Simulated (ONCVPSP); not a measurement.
# Ir: generating and testing an ONCV potential

Do these settings give a usable potential? It is generated, then checked for transferability, scattering, ghosts and hardness.

Program: ONCVPSP 4.0.1.1 (patched build). Reference atom: PBEsol, scalar-relativistic, spherical and spin-unpolarised. All values are calculated.

### 1 Settings

Typed settings, in words:

```json
{"element": "iridium (Ir, Z = 77)", "type": "optimised norm-conserving Vanderbilt (ONCV)", "frozen core": "[Kr] 4d10 4f14", "valence charge": "17", "reference configuration": "5s2 5p6 5d7 6s2", "partial waves": "5s+6s: rc 1.60 bohr, ncon 4, nbas 7, qcut 9.3 1/bohr, 2 projectors; 5p: rc 1.25 bohr, ncon 5, nbas 8, qcut 7.8 1/bohr, 1 projector; 5d: rc 2.05 bohr, ncon 4, nbas 9, qcut 6.5 1/bohr, 2 projectors, debl 1.8 Ha", "local potential": "polynomial inside 0.90 bohr (lpopt 1, dvloc0 1 Ha)", "core correction": "Teter function, fcfact 5.5, rcfact 1.8"}
```

An earlier all-electron run gives the scale for the radii.

All-electron outer shells of the reference configuration (PBEsol, scalar-relativistic, ld1.x):

| shell | level (eV) | outermost node (bohr) | outermost maximum (bohr) |
| --- | --- | --- | --- |
| 5s | -98.04 | 0.50 | 0.89 |
| 4f | -62.24 | – | 0.39 |
| 5p | -54.72 | 0.54 | 1.01 |
| 5d | -7.18 | 0.59 | 1.31 |
| 6s | -6.37 | 1.17 | 2.38 |
| 6p | -1.18 | 1.39 | 3.43 |

### 2 Generation

Ir.dat reads:

```
# ATOM AND REFERENCE CONFIGURATION
# atsym  z   nc   nv     iexc    psfile
  Ir 77.00   10    4  -116133      upf
#
#   n    l    f
    1    0    2.00
    2    0    2.00
    2    1    6.00
    3    0    2.00
    3    1    6.00
    3    2   10.00
    4    0    2.00
    4    1    6.00
    4    2   10.00
    4    3   14.00
    5    0    2.00
    5    1    6.00
    5    2    7.00
    6    0    2.00
#
# PSEUDOPOTENTIAL AND OPTIMIZATION
# lmax
    2
#
#   l,   rc,      ep,       ncon, nbas, qcut
    0    1.60    0.00    4    7    9.30
    1    1.25    0.00    5    8    7.80
    2    2.05    0.00    4    9    6.50
#
# LOCAL POTENTIAL
# lloc, lpopt,  rc(5),   dvloc0
    4    1    0.90    1.00
#
# VANDERBILT-KLEINMAN-BYLANDER PROJECTORs
# l, nproj, debl
    0    2    0.60
    1    1    2.50
    2    2    1.80
#
# MODEL CORE CHARGE
# icmod, fcfact, rcfact
    3    5.50    1.80
#
# LOG DERIVATIVE ANALYSIS
# epsh1, epsh2, depsh
   -5.00    5.00    0.04
#
# OUTPUT GRID
# rlmax, drl
    6.00    0.01
#
# TEST CONFIGURATIONS
# ncnf
    4
# nvcnf
#   n    l    f
    4
    5    0    2.00
    5    1    6.00
    5    2    7.00
    6    0    1.00
#
    4
    5    0    2.00
    5    1    6.00
    5    2    7.00
    6    0    0.00
#
    4
    5    0    2.00
    5    1    6.00
    5    2    6.00
    6    0    0.00
#
    4
    5    0    2.00
    5    1    6.00
    5    2    7.00
    6    0    1.50
#
```

Run with:

```bash
$ oncvpsp.x < Ir.dat > Ir.out
```

What the program wrote to Ir.out (without the consistency checks and plot data):

```text
ONCVPSP  (Optimized Norm-Conservinng Vanderbilt PSeudopotential)
scalar-relativistic version 4.0.1.1, modified

#   n    l    f        energy (Ha)
    1    0    2.00    -2.7970429E+03
    2    0    2.00    -4.8930546E+02
    2    1    6.00    -4.2508556E+02
    3    0    2.00    -1.1443757E+02
    3    1    6.00    -9.5663815E+01
    3    2   10.00    -7.5004539E+01
    4    0    2.00    -2.4400837E+01
    4    1    6.00    -1.8244058E+01
    4    2   10.00    -1.0687708E+01
    4    3   14.00    -2.2873270E+00
    5    0    2.00    -3.6028296E+00
    5    1    6.00    -2.0109442E+00
    5    2    7.00    -2.6371846E-01
    6    0    2.00    -2.3428292E-01

Reference configufation results
  iterations    27
  all-electron total energy (Ha)   -1.78225031D+04

Begin loop to  construct optimized pseudo wave functions
and semi-local pseudopoentials for all angular momenta

Calculating optimized projector #   1

 for l=   0

    Fraction of norm inside rc  0.959813
    Optimizing pswf for qcut=   9.31 a_B^-1,  ecut=  43.32 Ha
    Residual kinetic energy error=  2.16D-07 Ha

    Energy error per electron        Cutoff
         Ha          eV             Ha
         0.01000     0.27211       21.42
         0.00100     0.02721       27.43
         0.00010     0.00272       32.30
         0.00001     0.00027       36.36

Calculating optimized projector #   2

 for l=   0

    Fraction of norm inside rc  0.070987
    Optimizing pswf for qcut=   9.31 a_B^-1,  ecut=  43.32 Ha
    Residual kinetic energy error=  1.04D-07 Ha

    Energy error per electron        Cutoff
         Ha          eV             Ha
         0.01000     0.27211       18.00
         0.00100     0.02721       25.59
         0.00010     0.00272       31.41
         0.00001     0.00027       36.14

Calculating optimized projector #   1

 for l=   1

    Fraction of norm inside rc  0.665446
    Optimizing pswf for qcut=   7.80 a_B^-1,  ecut=  30.40 Ha
    Residual kinetic energy error=  5.71D-03 Ha

    Energy error per electron        Cutoff
         Ha          eV             Ha
         0.01000     0.27211       27.76
         0.00100     0.02721       88.92
         0.00010     0.00272      118.34
         0.00001     0.00027      133.71

   Wellstate for l =  2  n =  7
     eigenvalue =   1.5363
     asymptotic potential =   2.0363
     half-point radius =  4.5790

Calculating optimized projector #   1

 for l=   2

    Fraction of norm inside rc  0.735638
    Optimizing pswf for qcut=   6.51 a_B^-1,  ecut=  21.18 Ha
    Residual kinetic energy error=  1.06D-05 Ha

    Energy error per electron        Cutoff
         Ha          eV             Ha
         0.01000     0.27211       12.89
         0.00100     0.02721       16.10
         0.00010     0.00272       18.86
         0.00001     0.00027       21.57

Calculating optimized projector #   2

 for l=   2

    Fraction of norm inside rc  0.104677
    Optimizing pswf for qcut=   6.51 a_B^-1,  ecut=  21.18 Ha
    Residual kinetic energy error=  1.76D-05 Ha

    Energy error per electron        Cutoff
         Ha          eV             Ha
         0.01000     0.27211       12.67
         0.00100     0.02721       16.24
         0.00010     0.00272       19.24
         0.00001     0.00027       23.23

Construct Vanderbilt / Kleinmman-Bylander projectors

B matrix Hermiticity error, ll=   0
   1   2    5.5056E-04

  Orthonormal projector coefficients  1.7802E+01  2.4912E+00

B matrix Hermiticity error, ll=   2
   1   2   -1.8040E-04

  Orthonormal projector coefficients  1.7333E+01  2.6842E+00

Model core correction analysis
  based on d2Exc/dn_idn_j

d2excae - all-electron derivatives

   -2.872130D-02   -2.496420D-02   -1.233359D-02   -1.704291D-03
   -2.496425D-02   -2.459085D-02   -1.543168D-02   -2.544145D-03
   -1.233368D-02   -1.543173D-02   -1.734341D-02   -1.053249D-02
   -1.704289D-03   -2.544051D-03   -1.053103D-02   -2.368876D-02

d2excps - pseudofunction derivatives with no core correction

   -4.787702D-02   -3.483646D-02   -1.538728D-02   -3.367653D-03
   -3.483777D-02   -3.183858D-02   -1.793815D-02   -3.291271D-03
   -1.538782D-02   -1.793834D-02   -1.839475D-02   -1.078264D-02
   -3.368158D-03   -3.291215D-03   -1.078117D-02   -2.384232D-02

rms 2nd derivative error    6.391122E-03

rmatch, rhocmatch    0.8420   16.0028

Teter function model core charge with specified parameters

d2excps - pseudofunction derivatives with core correction

   -1.976562D-02   -1.676571D-02   -8.431786D-03   -1.495301D-03
   -1.676571D-02   -1.680035D-02   -1.096556D-02   -2.314281D-03
   -8.431776D-03   -1.096552D-02   -1.402180D-02   -1.034215D-02
   -1.495284D-03   -2.314194D-03   -1.034074D-02   -2.364179D-02

rms 2nd derivative error    4.723416E-03

Pseudoatom total energy -106.423121

Diagnostic tests using Vanderbilt-Kleinman-Bylander pseudopotentials
  1 or more projectors used as specified by nproj input data

   l    rcore       rmatch      e in        delta e   norm test  slope test

   0   1.6065241   1.6553017  -3.6028296   0.0000032   1.0002568   1.0002409
   0   1.6065241   1.6553017  -0.2342829   0.0000053   1.0000493   1.0000410

   1   1.2571006   1.2952689  -2.0109442  -0.0000316   0.9999942   1.0000273

   2   2.0530733   2.1154091  -0.2637185   0.0000030   1.0000736   1.0000910
   2   2.0530733   2.1154091   1.5362815   0.0000370   1.0002807   1.0002807

 Testing for bound ghosts
   n   l    E NL Schr. Eq   E Basis Diag.   E Cutoff

   1   0       -3.602826       -3.602820     73.93
   2   0       -0.234278       -0.186964     73.93

   2   1       -2.010976       -2.010682    140.69

   3   2       -0.263715       -0.263051    105.22

 Testing for highly-localized positive-energy ghosts
       l    <radius>/rc     E Basis Diag.   E Cutoff

       0        0.211159        3.591745     73.93  WARNING - GHOST(+)

       2        0.275748       26.286867    105.22  WARNING - GHOST(+)

Test configuration 0

   n   l     f        eae           eps        diff
   1   0  2.0000-2797.04286189
   2   0  2.0000 -489.30546027
   2   1  6.0000 -425.08556235
   3   0  2.0000 -114.43757125
   3   1  6.0000  -95.66381493
   3   2 10.0000  -75.00453852
   4   0  2.0000  -24.40083712
   4   1  6.0000  -18.24405828
   4   2 10.0000  -10.68770836
   4   3 14.0000   -2.28732697
   5   0  2.0000   -3.60282958   -3.60282636    3.22D-06
   5   1  6.0000   -2.01094417   -2.01097574   -3.16D-05
   5   2  7.0000   -0.26371846   -0.26371543    3.03D-06
   6   0  2.0000   -0.23428292   -0.23427758    5.33D-06

    Total energies and differences
      AE_ref= -1.78225031D+04  AE_tst= -1.78225031D+04  dif=  0.00D+00
      PS_ref= -1.06423121D+02  PS_tst= -1.06423121D+02  dif=  5.68D-14
      PSP excitation error= -5.68D-14

Test configuration 1

   n   l     f        eae           eps        diff
   1   0  2.0000-2797.35000062
   2   0  2.0000 -489.61024454
   2   1  6.0000 -425.39040683
   3   0  2.0000 -114.74279977
   3   1  6.0000  -95.96904681
   3   2 10.0000  -75.30957565
   4   0  2.0000  -24.70632355
   4   1  6.0000  -18.54951950
   4   2 10.0000  -10.99307103
   4   3 14.0000   -2.59271114
   5   0  2.0000   -3.90897825   -3.90979689   -8.19D-04
   5   1  6.0000   -2.31816123   -2.31816185   -6.16D-07
   5   2  7.0000   -0.56467799   -0.56448915    1.89D-04
   6   0  1.0000   -0.50033700   -0.50055889   -2.22D-04

    Total energies and differences
      AE_ref= -1.78225031D+04  AE_tst= -1.78221382D+04  dif=  3.65D-01
      PS_ref= -1.06423121D+02  PS_tst= -1.06058023D+02  dif=  3.65D-01
      PSP excitation error= -2.20D-04

Test configuration 2

   n   l     f        eae           eps        diff
   1   0  2.0000-2797.69684865
   2   0  2.0000 -489.95387884
   2   1  6.0000 -425.73413189
   3   0  2.0000 -115.08673252
   3   1  6.0000  -96.31298425
   3   2 10.0000  -75.65329371
   4   0  2.0000  -25.05043961
   4   1  6.0000  -18.89358776
   4   2 10.0000  -11.33698778
   4   3 14.0000   -2.93654030
   5   0  2.0000   -4.25288652   -4.25516113   -2.27D-03
   5   1  6.0000   -2.66250018   -2.66276772   -2.68D-04
   5   2  7.0000   -0.89820945   -0.89807895    1.30D-04

    Total energies and differences
      AE_ref= -1.78225031D+04  AE_tst= -1.78214952D+04  dif=  1.01D+00
      PS_ref= -1.06423121D+02  PS_tst= -1.05414319D+02  dif=  1.01D+00
      PSP excitation error= -9.40D-04

Test configuration 3

   n   l     f        eae           eps        diff
   1   0  2.0000-2798.21869141
   2   0  2.0000 -490.47753860
   2   1  6.0000 -426.25779585
   3   0  2.0000 -115.60785437
   3   1  6.0000  -96.83410418
   3   2 10.0000  -76.17489706
   4   0  2.0000  -25.57029326
   4   1  6.0000  -19.41337995
   4   2 10.0000  -11.85674261
   4   3 14.0000   -3.45536939
   5   0  2.0000   -4.76340622   -4.76676490   -3.36D-03
   5   1  6.0000   -3.16332527   -3.16516164   -1.84D-03
   5   2  6.0000   -1.35669650   -1.35817726   -1.48D-03

    Total energies and differences
      AE_ref= -1.78225031D+04  AE_tst= -1.78203716D+04  dif=  2.13D+00
      PS_ref= -1.06423121D+02  PS_tst= -1.04289986D+02  dif=  2.13D+00
      PSP excitation error= -1.70D-03

Test configuration 4

   n   l     f        eae           eps        diff
   1   0  2.0000-2797.19091929
   2   0  2.0000 -489.45244781
   2   1  6.0000 -425.23257627
   3   0  2.0000 -114.58479484
   3   1  6.0000  -95.81104002
   3   2 10.0000  -75.15166998
   4   0  2.0000  -24.54819674
   4   1  6.0000  -18.39140796
   4   2 10.0000  -10.83501521
   4   3 14.0000   -2.43465664
   5   0  2.0000   -3.75061330   -3.75096225   -3.49D-04
   5   1  6.0000   -2.15932117   -2.15931963    1.54D-06
   5   2  7.0000   -0.40952324   -0.40941844    1.05D-04
   6   0  1.5000   -0.36386475   -0.36394203   -7.73D-05

    Total energies and differences
      AE_ref= -1.78225031D+04  AE_tst= -1.78223539D+04  dif=  1.49D-01
      PS_ref= -1.06423121D+02  PS_tst= -1.06273888D+02  dif=  1.49D-01
      PSP excitation error= -7.20D-05
```

Run time: 5.8 s. Hardware: 1 thread of Neoverse-N1, shared host.

All-electron and pseudo partial waves u(r) = r·R(r), from the program's wave files:

```tsv
r (bohr)	5s AE	5s PS	5d AE	5d PS
0.103	0.2529	0.0862	0.2583	0.0022
0.205	0.0831	0.1942	-0.0216	0.0164
0.308	-0.6278	0.3394	-0.3441	0.0526
0.410	-0.4909	0.5164	-0.3625	0.1146
0.513	0.0852	0.7108	-0.1785	0.2031
0.615	0.6401	0.8915	0.0694	0.3106
0.718	1.0115	1.0337	0.3083	0.4296
0.820	1.1828	1.1142	0.5017	0.5465
0.923	1.2065	1.1277	0.6462	0.6526
1.025	1.1359	1.0794	0.7424	0.7372
1.128	1.0147	0.9841	0.8000	0.7970
1.230	0.8759	0.8630	0.8266	0.8300
1.332	0.7371	0.7332	0.8304	0.8389
1.435	0.6077	0.6069	0.8178	0.8277
1.538	0.4937	0.4936	0.7937	0.8019
1.640	0.3975	0.3974	0.7625	0.7675
1.743	0.3166	0.3165	0.7264	0.7285
1.845	0.2510	0.2509	0.6882	0.6886
1.948	0.1975	0.1974	0.6486	0.6486
2.050	0.1550	0.1549	0.6095	0.6095
2.153	0.1209	0.1209	0.5708	0.5708
2.255	0.0943	0.0942	0.5337	0.5337
2.358	0.0731	0.0731	0.4979	0.4978
2.460	0.0567	0.0567	0.4641	0.4641
2.562	0.0439	0.0439	0.4321	0.4321
2.665	0.0339	0.0339	0.4016	0.4016
```

Densities times 4π (e/bohr³); a dash where the program caps the true core:

```tsv
r (bohr)	pseudo valence	true core	model core
0.103	1.567	–	86.74
0.308	4.061	–	77.2
0.513	9.444	–	61.02
0.718	14.59	44.93	42.59
0.923	14.79	8.39	25.99
1.128	10.31	1.826	13.67
1.332	6.072	0.4561	6.073
1.538	3.402	0.123	2.16
1.743	1.954	0.03546	0.5764
1.948	1.188	0.01069	0.09613
2.153	0.7613	0.003333	0.004888
2.358	0.5062	0.00107	0.0007151
2.562	0.3457	0.0003531	0.0018
```

### 3 Transferability, from the output's test configurations

The tests as a table, with energies relative to 5s2 5p6 5d7 6s2.

```tsv
valence configuration	charge	ΔE all-electron (eV)	error AE − PS (meV)
5s2 5p6 5d7 6s1	+1	9.929	-6.0
5s2 5p6 5d7 6s0	+2	27.425	-26
5s2 5p6 5d6 6s0	+3	57.999	-46
5s2 5p6 5d7 6s1.5	+0.5	4.059	-2.0
```

### 4 Does it scatter like the atom?

Taken from the files of the generation run. The phase is arctan(r·R′/R) of the radial function R, unwrapped, with energies in Ha. A pole is an energy at which the radial function vanishes at the test radius. The pseudo phase is shifted by a multiple of π to meet the all-electron one at the reference energy. Levels narrower than the energy grid can be missing from the poles. The last column is the largest difference on the grid between −0.5 and +0.5 Ha.

```tsv
channel	radius (bohr)	reference (Ha)	poles AE	poles PS	window around the reference with phases within 0.05 rad (Ha)	largest difference near zero (rad)
s	1.63	-0.23	-3.19	-3.19, 3.57	below 3.5	0.000
p	1.27	-2.01	1.13	0.85	below 2.0	0.012
d	2.08	-0.26	0.34	0.34	the whole range	0.000
```

Phases (rad) along the scan:

```tsv
E (Ha)	p AE	p PS	d AE	d PS
-4.96	0.830	0.814	1.385	1.385
-4.48	0.630	0.611	1.373	1.373
-4.00	0.312	0.289	1.358	1.358
-3.52	-0.142	-0.161	1.339	1.339
-3.04	-0.601	-0.609	1.313	1.313
-2.56	-0.928	-0.929	1.278	1.278
-2.08	-1.133	-1.133	1.223	1.223
-1.60	-1.265	-1.265	1.123	1.123
-1.12	-1.356	-1.358	0.876	0.876
-0.64	-1.422	-1.426	-0.173	-0.173
-0.16	-1.473	-1.480	-1.282	-1.282
0.32	-1.514	-1.526	-1.563	-1.563
0.80	-1.549	-1.567	-1.708	-1.708
1.28	-1.580	-1.606	-1.852	-1.852
1.76	-1.608	-1.647	-2.097	-2.097
2.24	-1.634	-1.696	-2.783	-2.782
2.72	-1.660	-1.761	-3.896	-3.894
3.20	-1.686	-1.870	-4.319	-4.318
3.68	-1.714	-2.138	-4.481	-4.479
4.16	-1.744	-3.243	-4.566	-4.564
4.64	-1.777	-4.260	-4.620	-4.619
```

### 5 Convergence and ghost test

From the same output: the cutoffs (Ha) at which the residual kinetic energy of the hardest occupied pseudo-wave falls to 1 and 0.1 mHa per electron are 89 Ha and 118 Ha.

The program's own ghost test: no bound ghost flagged; GHOST(+) flagged for s at 97.7 eV, d at 715.3 eV.

Cutoff (Ha) at which the first wave of each channel reaches a given error (Ha per electron):

```tsv
error	s	p	d
1.0e-02	21.4	27.8	12.9
3.2e-03	24.8	35.9	14.6
1.0e-03	27.4	88.9	16.1
3.2e-04	29.9	107.2	17.6
1.0e-04	32.3	118.3	18.9
3.2e-05	34.4	126.9	20.0
1.0e-05	36.4	133.7	21.6
```

### 6 Outcome

| quantity | value |
| --- | --- |
| cutoffs for 1 and 0.1 mHa per electron, occupied waves | 89 Ha and 118 Ha |
| bound ghosts | none found |
| GHOST(+) flags | s at 98 eV, d at 715 eV |
| largest test error (AE − PS) | -46 meV, for 5s2 5p6 5d6 6s0 |
| largest phase difference near zero energy, channels read | 0.012 rad |
| rms error of d²Exc/dn², without and with the model core | 6.39 and 4.72 mHa |

What this shows: The worst unpolarised test, 5s2 5p6 5d6 6s0, is off by 46 meV on 58.0 eV; by total energies transferability rates as fair. That test lies far up in energy; among those under 40 eV, nearer to bonding, the largest error is 26 meV. By its cutoff, 89 Ha for the looser tolerance, it is very hard. At the looser tolerance the 5p wave is the slowest; 5s needs 27 Ha. It is free of bound ghosts as far as tested. Near zero energy the phases of the channels with partial waves agree within 0.012 rad. In the p channel the atom's pole at 1.13 Ha sits lower, at 0.85 Ha, in the pseudo curve. The program also flags highly localised states, GHOST(+) (s, d). 
